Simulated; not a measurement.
# Sr3Ag on several prototypes: ranking of structure types by relaxed energy

Computed with an electronic-structure code through its Python package. Level of theory: DFT PBE, plane waves, PAW.

## Step 1: The system

Sr3Ag Pm-3m: Symmetry: Pm-3m, No. 221, cubic system. Conventional cell: a = 5.990 Å, b = 5.990 Å, c = 5.990 Å, α = 90.00°, β = 90.00°, γ = 90.00°. Around Ag (site symmetry m-3m) lie 6 Sr at 3.00 Å. Sr (site symmetry 4/mmm) is surrounded by 2 Ag at 3.00 Å.

Sr3Ag Fm-3m: It takes space group Fm-3m (No. 225, cubic). Conventional cell: a = 8.720 Å, b = 8.720 Å, c = 8.720 Å, α = 90.00°, β = 90.00°, γ = 90.00°. Around Ag (site symmetry m-3m) lie 8 Sr at 3.78 Å. Sr (site symmetry m-3m) is surrounded by 8 Sr at 3.78 Å. Sr (site symmetry -43m) has 4 Ag at 3.78 Å and 4 Sr at 3.78 Å as nearest neighbours.

No structure file is read: the coordinates are typed or built in the script.

## Step 2: Script

The input, sr3ag.py:

```python
"""Relaxed energies of Sr3Ag in several structure types."""

import warnings

import dft
import numpy as np
import pandas as pd
import spglib

TOLERANCE = 1e-07
FUNCTIONAL = "pbe"
CUTOFF = 460
K_SPACING = 0.27
FILLING = "cold"
WIDTH_EV = 0.1


def reo3(first, second, a):
    return (
        dft.Lattice.cubic(a)
        .space_group(221)
        .atom(first, (0, 0, 0))
        .atom(second, (0.5, 0, 0))
    )


def cu3au(first, second, a):
    return (
        dft.Lattice.cubic(a)
        .space_group(221)
        .atom(first, (0, 0, 0))
        .atom(second, (0, 0.5, 0.5))
    )


def fe3al(A, B, a):
    return (
        dft.Lattice.fcc(a)
        .space_group(225)
        .atom(A, (0, 0, 0))
        .atom(B, (0.5, 0.5, 0.5))
        .atom(B, (0.25, 0.25, 0.25))
        .primitive()
    )


def compute(name, crystal):
    calc = (
        crystal.calculation()
        .scf(tolerance=TOLERANCE)
        .functional(FUNCTIONAL)
        .basis(CUTOFF)
        .kpoints(spacing=K_SPACING)
        .occupations(FILLING, width=WIDTH_EV)
        .stress()
        .band_table()
    )
    calc = calc.relax(force_tolerance=0.03, max_steps=60, cell=True)
    return calc.run(threads=1)


def pressure_gpa(outcome):
    return float(np.trace(outcome.report["stress_gpa"]) / 3)


def volume_per_atom(outcome):
    return abs(np.linalg.det(outcome.lattice.cell_ang)) / len(outcome.lattice.sites)


def space_group(outcome):
    sites = outcome.report["lattice"]["sites"]
    kinds = sorted({site["symbol"] for site in sites})
    cell = (outcome.lattice.cell_ang, [site["position_frac"] for site in sites], [kinds.index(site["symbol"]) for site in sites])
    return spglib.get_spacegroup(cell, symprec=0.01)

# a is a first guess in angstrom
warnings.simplefilter("ignore", dft.DeckWarning)

phases = {}
phases["ReO3"] = reo3("Ag", "Sr", 5.99)
phases["Cu3Au"] = cu3au("Ag", "Sr", 5.49)
phases["Fe3Al"] = fe3al("Ag", "Sr", 8.72)

done = {}
for name, crystal in phases.items():
    done[name] = compute(name, crystal)
    print(f"{name}: {done[name].report['energy_sigma0_ev']:.4f} eV, {len(done[name].lattice.sites)} atoms")

energy = {name: o.report["energy_sigma0_ev"] / len(o.lattice.sites) for name, o in done.items()}
lowest = min(energy.values())
rows = [(name, len(o.lattice.sites), 1000 * (energy[name] - lowest), pressure_gpa(o), volume_per_atom(o), space_group(o)) for name, o in done.items()]
rows.sort(key=lambda row: row[2])
print(pd.DataFrame(rows, columns=["phase", "atoms", "dE (meV/atom)", "P (GPa)", "V (A^3/atom)", "space group"]).round(4).to_string(index=False))
print("lowest in energy:", rows[0][0])
```

## Step 3: The input behind the calls

The engine receives this input (first run):

```yaml
crystal:
  lattice:
    bravais: cubic
    a: 5.99
  space_group: 221
  atoms:
    - { symbol: Ag, position: [0.0, 0.0, 0.0] }
    - { symbol: Sr, position: [0.5, 0.0, 0.0] }
basis:
  ecutwfc: 460.0
kpoints:
  mp_grid:
    kspacing: 0.27
hamiltonian:
  xc: pbe
scf:
  convergence:
    dr2_threshold: 1.0e-07
  occupations:
    method: cold
    width: 0.1
relax:
  f_tol: 0.03
  max_steps: 60
  cell: {}
output:
  stress: true
  eigenvalues: true
```

## Step 4: The run

Launch:

```sh
> python sr3ag.py
```

What time and memory should one allow on 1 thread of Arm Neoverse V1, shared host?

About 43 s, with a peak of 0.58 GiB.
